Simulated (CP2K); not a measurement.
**CH5BrSiSn (SMILES Br[SiH]1[CH2][SnH2]1) at PM3**

What is the vertical ionisation energy of CH5BrSiSn at PM3? Input form: an ASE script.

The calculation is run with CP2K 2026.2.

1 further run of the same task is left out (it didn't finish).

## Step 1: The system as given

The species is CH5BrSiSn (9 atoms), meant as a singlet with charge 0. SMILES: `Br[SiH]1[CH2][SnH2]1`. The shape comes from a force field and isn't a relaxed structure.

Bond lengths: Br1–Si2 2.221 Å, Si2–C3 1.793 Å, Si2–Sn4 2.600 Å, C3–Sn4 2.121 Å, Si2–H5 1.485 Å, C3–H6 1.123 Å, C3–H7 1.145 Å, Sn4–H8 1.739 Å, Sn4–H9 1.813 Å. Some angles: Br1–Si2–C3 112.0°, Br1–Si2–Sn4 111.9°, C3–Si2–Sn4 54.0°, Si2–C3–Sn4 82.8°, Si2–Sn4–C3 43.2°, Br1–Si2–H5 125.7°, C3–Si2–H5 116.4°, Sn4–Si2–H5 115.6°, Si2–C3–H6 115.3°, Si2–C3–H7 116.1°.

## Step 2: Energy and forces at PM3

The input, calc.py:

```python
import numpy as np
from ase import Atoms
from ase.calculators.cp2k import CP2K

atoms = Atoms(['Br', 'Si', 'C', 'Sn', 'H', 'H', 'H', 'H', 'H'],
              positions=[(-2.587700, 0.801800, 0.963500),
                         (-0.880600, 0.706200, -0.453600),
                         (0.698500, 0.706700, 0.395600),
                         (0.622900, -1.371200, -0.024100),
                         (-0.881600, 1.221100, -1.846000),
                         (0.656600, 0.963400, 1.488100),
                         (1.565900, 1.211200, -0.155900),
                         (1.193600, -1.927900, -1.569900),
                         (-0.299100, -2.357600, 1.185100)])
atoms.set_cell([14.2, 13.6, 13.3])
atoms.center()
inp = """
&FORCE_EVAL
  METHOD QS
  &DFT
    &QS
      METHOD PM3
      EPS_DEFAULT 1.0E-10
      &SE
        &COULOMB
          CUTOFF [angstrom] 50
          RC_RANGE [angstrom] 0
        &END COULOMB
        &EXCHANGE
          CUTOFF [angstrom] 50
          RC_RANGE [angstrom] 0
        &END EXCHANGE
      &END SE
    &END QS
    &POISSON
      PERIODIC NONE
      POISSON_SOLVER ANALYTIC
    &END POISSON
    &SCF
      SCF_GUESS ATOMIC
      EPS_SCF 1.0E-06
      MAX_SCF 80
      ADDED_MOS 2
      &DIAGONALIZATION
        ALGORITHM STANDARD
      &END DIAGONALIZATION
      &MIXING
        METHOD DIRECT_P_MIXING
        ALPHA 0.4
      &END MIXING
    &END SCF
    &PRINT
      &MOMENTS
        PERIODIC F
        REFERENCE COM
        MAX_MOMENT 1
      &END MOMENTS
      &MO ON
        ENERGIES T
        OCCUPATION_NUMBERS T
        NDIGITS 6
        &EACH
          QS_SCF 0
        &END EACH
        ADD_LAST NUMERIC
      &END MO
      &HIRSHFELD OFF
      &END HIRSHFELD
    &END PRINT
  &END DFT
  &SUBSYS
  &END SUBSYS
&END FORCE_EVAL
"""
cp2k = CP2K(command="cp2k.psmp -s", label="calc", inp=inp, basis_set=None, basis_set_file=None, potential_file=None, pseudo_potential=None, xc=None, cutoff=None, max_scf=None, charge=None, uks=False,
            force_eval_method=None, print_level="LOW", poisson_solver=None, stress_tensor=False)
atoms.calc = cp2k
e = atoms.get_potential_energy()
f = atoms.get_forces()
print(f"energy = {e:.6f} eV")
print("forces (eV/angstrom):")
for s, v in zip(atoms.get_chemical_symbols(), f):
    print(f"{s:2s} {v[0]:10.5f} {v[1]:10.5f} {v[2]:10.5f}")
```

The run is started by

```console
OMP_NUM_THREADS=1 python calc.py
```

What it wrote:

```text
energy = -702.316544 eV
forces (eV/angstrom):
Br    0.01782    0.10530   -0.40898
Si    0.25233   -0.10211    0.07926
C     1.12528    1.72330    0.48280
Sn   -1.37905   -1.77912    0.00236
H    -0.52658   -0.03937    0.04705
H     0.43896   -0.22566   -0.91394
H    -1.03359   -0.56813    0.99850
H    -0.09962    0.07651    0.94877
H     1.20445    0.80927   -1.23582
```

calc.out:

```text
CP2K| version string:                                       CP2K version 2026.2
 CP2K| Input file name                                                  calc.inp

 GLOBAL| Basis set file name                                           BASIS_SET
 GLOBAL| Potential file name                                           POTENTIAL
 GLOBAL| Coordinate file name                                      __STD_INPUT__
 GLOBAL| Method name                                                        CP2K
 GLOBAL| Project name                                                       calc
 GLOBAL| Run type                                                   ENERGY_FORCE
 GLOBAL| FFT library                                                       FFTW3
 GLOBAL| Diagonalization library                                       ScaLAPACK
 GLOBAL| Global print level                                                  LOW
 GLOBAL| Total number of message passing processes                             1
 GLOBAL| Number of threads for this process                                    1
 GLOBAL| CPU model name            Intel(R) Xeon(R) Platinum 8175M CPU @ 2.50GHz

 GENERATE|  Preliminary Number of Bonds generated:                             0
 GENERATE|  Achieved consistency in connectivity generation.

 *** WARNING in qs_kind_types.F:2264 :: Information provided in the input ***
[... 5 lines left out ...]
 *** WARNING in qs_kind_types.F:2264 :: Information provided in the input ***
[... 5 lines left out ...]
 *** WARNING in qs_kind_types.F:2264 :: Information provided in the input ***
[... 80 lines left out ...]
  *** SCF run converged in    22 steps ***
[... 9 lines left out ...]
  Heat of formation [kcal/mol]:                                27.53014548818063
[... 14 lines left out ...]
 SE_DIPOLE| Moment [a.u.]           0.52977551      -1.44120148       0.93528947
[... 1 line left out ...]
 SE_DIPOLE| Derivative [a.u.]       0.00000000       0.00000000       0.00000000
[... 27 lines left out ...]
 -------------------------------------------------------------------------------
```

Run time: 2.6 s. Hardware: 1 thread of Intel Xeon Platinum 8175M at 2.50GHz (Skylake/Cascade Lake), shared host; peak memory 0.18 GiB.

## Step 3: The doublet cation, same level

The input, job.py:

```python
import numpy as np
from ase import Atoms
from ase.calculators.cp2k import CP2K

atoms = Atoms(['Br', 'Si', 'C', 'Sn', 'H', 'H', 'H', 'H', 'H'],
              positions=[(-2.587700, 0.801800, 0.963500),
                         (-0.880600, 0.706200, -0.453600),
                         (0.698500, 0.706700, 0.395600),
                         (0.622900, -1.371200, -0.024100),
                         (-0.881600, 1.221100, -1.846000),
                         (0.656600, 0.963400, 1.488100),
                         (1.565900, 1.211200, -0.155900),
                         (1.193600, -1.927900, -1.569900),
                         (-0.299100, -2.357600, 1.185100)])
atoms.set_cell([14.2, 13.6, 13.3])
atoms.center()
template = """
&FORCE_EVAL
  METHOD QS
  &DFT
    CHARGE 1
    MULTIPLICITY 2
    SPIN_POLARIZED T
    &QS
      METHOD PM3
      EPS_DEFAULT 1.0E-10
      &SE
        &COULOMB
          CUTOFF [angstrom] 50
          RC_RANGE [angstrom] 0
        &END COULOMB
        &EXCHANGE
          CUTOFF [angstrom] 50
          RC_RANGE [angstrom] 0
        &END EXCHANGE
      &END SE
    &END QS
    &POISSON
      PERIODIC NONE
      POISSON_SOLVER ANALYTIC
    &END POISSON
    &SCF
      SCF_GUESS ATOMIC
      EPS_SCF 1.0E-06
      MAX_SCF 80
      &DIAGONALIZATION
        ALGORITHM STANDARD
      &END DIAGONALIZATION
      &MIXING
        METHOD DIRECT_P_MIXING
        ALPHA 0.4
      &END MIXING
    &END SCF
    &PRINT
      &MOMENTS
        PERIODIC F
        REFERENCE COM
        MAX_MOMENT 1
      &END MOMENTS
      &MO ON
        ENERGIES T
        OCCUPATION_NUMBERS T
        NDIGITS 6
        &EACH
          QS_SCF 0
        &END EACH
        ADD_LAST NUMERIC
      &END MO
      &HIRSHFELD OFF
      &END HIRSHFELD
    &END PRINT
  &END DFT
  &SUBSYS
  &END SUBSYS
&END FORCE_EVAL
"""
calculator = CP2K(command="cp2k.psmp -s", label="molecule", inp=template, basis_set=None, basis_set_file=None, potential_file=None, pseudo_potential=None, xc=None, cutoff=None, max_scf=None, charge=None, uks=False,
            force_eval_method=None, print_level="LOW", poisson_solver=None, stress_tensor=False)
atoms.calc = calculator
e = atoms.get_potential_energy()
f = atoms.get_forces()
print(f"energy = {e:.6f} eV")
print("forces (eV/angstrom):")
for s, v in zip(atoms.get_chemical_symbols(), f):
    print(f"{s:2s} {v[0]:10.5f} {v[1]:10.5f} {v[2]:10.5f}")
```

The run is started by

```console
OMP_NUM_THREADS=1 python job.py
```

What it wrote:

```text
energy = -693.524843 eV
forces (eV/angstrom):
Br    0.22325   -0.05833   -0.51347
Si   -0.45031    1.82231    0.24319
C     0.28169    0.92112   -0.14472
Sn    0.24980   -2.64897    0.74441
H    -0.43389   -0.23544    0.04276
H     0.39263   -0.18436   -0.76739
H    -0.93352   -0.49998    0.89653
H    -0.23320    0.11774    0.67197
H     0.90357    0.76591   -1.17329
```

molecule.out:

```text
CP2K| version string:                                       CP2K version 2026.2
 CP2K| Input file name                                              molecule.inp

 GLOBAL| Basis set file name                                           BASIS_SET
 GLOBAL| Potential file name                                           POTENTIAL
 GLOBAL| Coordinate file name                                      __STD_INPUT__
 GLOBAL| Method name                                                        CP2K
 GLOBAL| Project name                                                   molecule
 GLOBAL| Run type                                                   ENERGY_FORCE
 GLOBAL| FFT library                                                       FFTW3
 GLOBAL| Diagonalization library                                       ScaLAPACK
 GLOBAL| Global print level                                                  LOW
 GLOBAL| Total number of message passing processes                             1
 GLOBAL| Number of threads for this process                                    1
 GLOBAL| CPU model name            Intel(R) Xeon(R) Platinum 8175M CPU @ 2.50GHz

 GENERATE|  Preliminary Number of Bonds generated:                             0
 GENERATE|  Achieved consistency in connectivity generation.

 *** WARNING in qs_kind_types.F:2264 :: Information provided in the input ***
[... 5 lines left out ...]
 *** WARNING in qs_kind_types.F:2264 :: Information provided in the input ***
[... 5 lines left out ...]
 *** WARNING in qs_kind_types.F:2264 :: Information provided in the input ***
[... 90 lines left out ...]
  *** SCF run converged in    25 steps ***
[... 9 lines left out ...]
  Heat of formation [kcal/mol]:                               230.27160044576422
[... 24 lines left out ...]
 SE_DIPOLE| Moment [a.u.]          -1.02067359      -0.56935301       1.30087685
[... 1 line left out ...]
 SE_DIPOLE| Derivative [a.u.]       0.00000000       0.00000000       0.00000000
[... 27 lines left out ...]
 -------------------------------------------------------------------------------
```

Wall time 2.7 s (1 thread of Intel Xeon Platinum 8175M at 2.50GHz (Skylake/Cascade Lake), shared host); peak memory 0.18 GiB.

## Step 4: Summary of results

Level: PM3.

```
                                          quantity           value
                   singlet CH5BrSiSn: total energy    -25.80966 Eh
                  singlet CH5BrSiSn: dipole moment          4.57 D
                    singlet CH5BrSiSn: HOMO energy        -9.08 eV
                    singlet CH5BrSiSn: LUMO energy        -2.69 eV
                  singlet CH5BrSiSn: HOMO–LUMO gap         6.39 eV
              singlet CH5BrSiSn: heat of formation   27.5 kcal/mol
                      doublet cation: total energy    -25.48657 Eh
doublet cation: HOMO energy (highest over α and β)       -13.81 eV
                 doublet cation: heat of formation  230.3 kcal/mol
vertical ionisation energy (to the doublet cation)        8.792 eV
```

What this shows: Removing an electron at fixed nuclei costs 8.79 eV (203 kcal/mol).
